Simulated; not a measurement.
**Exchange and kinetic functionals tested on atomic densities: Co⁴⁺, Si³⁺, Cd, Tb⁶³⁺, Mt⁴⁺, Bk⁷⁹⁺**

Aim: take each self-consistent density and evaluate many functionals on it, against the exact exchange and kinetic energies of the same orbitals. Every spin shell is full or empty, so the densities are truly spherical.

Program: a radial shooting solver on a logarithmic mesh, Libxc functionals. Level of theory: non-relativistic Kohn-Sham, exchange-only B88, spin-polarised, spherical densities, point nucleus; open shells are filled with parallel spins first. These are calculated values, not measurements, unless marked.

### Step 1. The system

```
species : Co⁴⁺ ([Ar] 3d5), Si³⁺ ([Ne] 3s1), Cd ([Kr] 4d10 5s2), Tb⁶³⁺ ([He]), Mt⁴⁺ ([Rn] 5f14 6d5), Bk⁷⁹⁺ ([Ar])
```

In the logs a row gives level, spin channel, occupation and eigenvalue; Etot, Ekin, Encl (electron-nucleus), Eh (Hartree) and Exc are energies, all in hartree; err is the last residual, it the number of iterations.

### Step 2. Co⁴⁺, [Ar] 3d5

Input:

```text
Z 27
configuration [Ar] 3d5
relativity non-relativistic
functional b88,
spin polarised
nucleus point
```

Log:

```text
1s      1   1.0000        -278.51160844
2s      1   1.0000         -34.76146538
2p      1   3.0000         -30.47411109
3s      1   1.0000          -5.92269622
3p      1   3.0000          -4.62984210
3d      1   5.0000          -2.48379639
1s      2   1.0000        -278.51197616
2s      2   1.0000         -34.63404974
2p      2   3.0000         -30.37938875
3s      2   1.0000          -5.65734755
3p      2   3.0000          -4.36824994
3d      2   0.0000          -2.22856881
Etot -1377.627189928522
Ekin 1377.627189920246
Encl -3233.1190454954667
Eh 534.4778026859354
Exc -56.61313703923685
err 4.27826578833527e-09
it 14
```

3d up is the highest filled level (-67.588 eV). Exact exchange of these orbitals: -56.5988 hartree.

Radial moments (bohr):

```tsv
level	occupation	energy (eV)	<r>	outermost maximum (interpolated)	90 % within	nodes
2p up	3	-829.24	0.2265	0.173	0.371	0
2p down	3	-826.67	0.2258	0.173	0.369	0
3s up	1	-161.16	0.7675	0.671	1.14	2
3s down	1	-153.94	0.7723	0.673	1.15	2
3p up	3	-125.98	0.7929	0.673	1.21	1
3p down	3	-118.87	0.8005	0.676	1.23	1
3d up	5	-67.588	0.8683	0.634	1.43	0
3d down	0	-60.642	0.8969	0.644	1.49	0
```

The radial density on a logarithmic grid:

```tsv
r (bohr)	4πr²ρ (e/bohr)
0.00186	0.5261
0.00267	1.035
0.00379	1.969
0.00543	3.701
0.00773	6.613
0.0111	11.34
0.0157	17.84
0.0226	25.48
0.0321	31.25
0.0460	31.96
0.0654	27.75
0.0938	25.82
0.133	32.04
0.191	36.29
0.272	25.86
0.389	14.62
0.554	16.88
0.794	16.04
1.13	7.220
1.62	1.455
2.30	0.1366
3.30	0.004121
```

### Step 3. Si³⁺, [Ne] 3s1

Input:

```text
Z 14
configuration [Ne] 3s1
relativity non-relativistic
functional b88,
spin polarised
nucleus point
```

Log:

```text
1s      1   1.0000         -66.84106399
2s      1   1.0000          -6.38896079
2p      1   3.0000          -4.80885029
3s      1   1.0000          -1.46795680
1s      2   1.0000         -66.83445753
2s      2   1.0000          -6.37742149
2p      2   3.0000          -4.79681233
3s      2   0.0000          -1.33215004
Etot -286.81576538198414
Ekin 286.81576538020147
Encl -669.8520188610713
Eh 115.69882286619057
Exc -19.47833476730483
err 9.158705654837036e-10
it 15
```

3s up is the highest filled level (-39.945 eV). Exact exchange of these orbitals: -19.4750 hartree.

### Step 4. Cd, [Kr] 4d10 5s2

Input:

```text
Z 48
configuration [Kr] 4d10 5s2
relativity non-relativistic
functional b88,
spin polarised
nucleus point
```

Log:

```text
1s      1   1.0000        -942.69831576
2s      1   1.0000        -136.94092218
2p      1   3.0000        -127.67337569
3s      1   1.0000         -25.37490051
3p      1   3.0000         -21.60950859
3d      1   5.0000         -14.63657761
4s      1   1.0000          -3.56061181
4p      1   3.0000          -2.35509416
4d      1   5.0000          -0.42663138
5s      1   1.0000          -0.16993205
1s      2   1.0000        -942.69831576
2s      2   1.0000        -136.94092218
2p      2   3.0000        -127.67337569
3s      2   1.0000         -25.37490051
3p      2   3.0000         -21.60950859
3d      2   5.0000         -14.63657761
4s      2   1.0000          -3.56061181
4p      2   3.0000          -2.35509416
4d      2   5.0000          -0.42663138
5s      2   1.0000          -0.16993205
Etot -5465.190668353931
Ekin 5465.190668126919
Encl -13014.161018042094
Eh 2232.614047517025
Exc -148.83436595578127
err 6.947107679449892e-10
it 15
```

Highest occupied level: 5s at -4.624 eV. Exact exchange of these orbitals: -148.732 hartree.

### Step 5. Tb⁶³⁺, [He]

Input:

```text
Z 65
configuration [He]
relativity non-relativistic
functional b88,
spin polarised
nucleus point
```

Log:

```text
1s      1   1.0000       -2057.03271849
1s      2   1.0000       -2057.03271849
Etot -4184.139847752797
Ekin 4184.13984703469
Encl -8409.018160404117
Eh 80.78697132822026
Exc -40.04850571159055
err 2.5450373593600613e-11
it 13
```

The top filled level is 1s, -55975 eV. Exact exchange of these orbitals: -40.3935 hartree.

### Step 6. Mt⁴⁺, [Rn] 5f14 6d5

Input:

```text
Z 109
configuration [Rn] 5f14 6d5
relativity non-relativistic
functional b88,
spin polarised
nucleus point
```

Log:

```text
1s      1   1.0000       -5251.78280102
2s      1   1.0000        -944.12359408
2p      1   3.0000        -918.65601461
3s      1   1.0000        -252.91793275
3p      1   3.0000        -239.97383630
3d      1   5.0000        -215.76311246
4s      1   1.0000         -71.09801466
4p      1   3.0000         -64.76403194
4d      1   5.0000         -52.85741048
4f      1   7.0000         -36.09194113
5s      1   1.0000         -17.92211369
5p      1   3.0000         -15.19278262
5d      1   5.0000         -10.25288809
5f      1   7.0000          -4.02842771
6s      1   1.0000          -3.99433540
6p      1   3.0000          -3.12847557
6d      1   5.0000          -1.77864295
1s      2   1.0000       -5251.78289642
2s      2   1.0000        -944.11505030
2p      2   3.0000        -918.64935159
3s      2   1.0000        -252.91474450
3p      2   3.0000        -239.97090777
3d      2   5.0000        -215.75809023
4s      2   1.0000         -71.09312881
4p      2   3.0000         -64.75870635
4d      2   5.0000         -52.85084193
4f      2   7.0000         -36.08573851
5s      2   1.0000         -17.90996830
5p      2   3.0000         -15.18061661
5d      2   5.0000         -10.23934914
5f      2   7.0000          -4.00362582
6s      2   1.0000          -3.88010403
6p      2   3.0000          -2.99902183
6d      2   0.0000          -1.62807546
Etot -38381.319927519304
Ekin 38381.319921082875
Encl -90861.12677930671
Eh 14667.301207161512
Exc -568.8142764569748
err 2.1104406627287113e-09
it 15
```

6d up is the highest filled level (-48.399 eV). Exact exchange of these orbitals: -568.684 hartree.

### Step 7. Bk⁷⁹⁺, [Ar]

Input:

```text
Z 97
configuration [Ar]
relativity non-relativistic
functional b88,
spin polarised
nucleus point
```

Log:

```text
1s      1   1.0000       -4376.33276671
2s      1   1.0000        -969.05476651
2p      1   3.0000        -949.62378143
3s      1   1.0000        -398.41225619
3p      1   3.0000        -390.61897401
1s      2   1.0000       -4376.33276671
2s      2   1.0000        -969.05476651
2p      2   3.0000        -949.62378143
3s      2   1.0000        -398.41225619
3p      2   3.0000        -390.61897401
Etot -21312.091158338764
Ekin 21312.09115427372
Encl -44255.79897577147
Eh 1847.1089650751537
Exc -215.4923019161672
err 8.458342887567072e-10
it 13
```

The top filled level is 3p, -10629.3 eV. Exact exchange of these orbitals: -214.967 hartree.

### Step 8. What came out

```tsv
error in magnitude (%)	Co⁴⁺	Si³⁺	Cd	Tb⁶³⁺	Mt⁴⁺	Bk⁷⁹⁺
exchange, LDA	-6.49	-8.43	-4.89	-14.22	-3.33	-6.29
exchange, B88	+0.03	+0.02	+0.07	-0.85	+0.02	+0.24
exchange, PBEsol	-2.92	-3.65	-2.26	-6.32	-1.61	-2.71
exchange, PW86	+0.19	+0.57	-0.12	-0.34	-0.51	+0.29
exchange, AM05	-5.82	-7.26	-4.55	-11.01	-3.18	-5.57
exchange, SOGGA	-2.95	-3.71	-2.27	-6.54	-1.61	-2.75
exchange, G96	+0.24	+0.11	+0.38	-0.39	+0.45	+0.53
exchange, MS2	-0.25	+0.18	-0.54	+0.01	-0.71	-0.18
exchange, TASK	-2.64	-2.77	-2.25	+0.01	-1.61	-2.62
kinetic, Thomas-Fermi	-6.48	-7.55	-5.35	-8.27	-4.17	-6.74
kinetic, von Weizsacker	-48.39	-36.16	-57.89	+0.00	-68.11	-53.56
kinetic, TF + vW/9	-0.75	-0.46	-0.67	+2.84	-0.62	-1.58
kinetic, APBEK	+0.10	+0.32	+0.13	+2.17	+0.06	-0.79
kinetic, revAPBEK	+0.36	+0.71	+0.31	+3.06	+0.17	-0.57
kinetic, Perdew 92	-0.74	-0.44	-0.66	+2.86	-0.62	-1.57
kinetic, Pearson	-1.29	-1.71	-0.92	-2.25	-0.74	-1.99
kinetic, PG1	+19.80	+26.68	+15.32	+55.42	+11.02	+16.59
kinetic, Ernzerhof	-0.30	+0.30	-0.39	+6.80	-0.44	-1.14
```

What this shows: Negative means that the magnitude is too small. For exchange the mean absolute error is least for B88 (0.21 %) and largest for LDA (7.27 %). Among the orbital-free kinetic functionals APBEK (0.59 %) does best and von Weizsacker (44.02 %) worst. The functionals are evaluated on one density each, not self-consistently.

Timing: 6 timed runs behind this needed 0.07 to 0.38 s of wall time each (median 0.14 s), on one thread (processor not recorded).
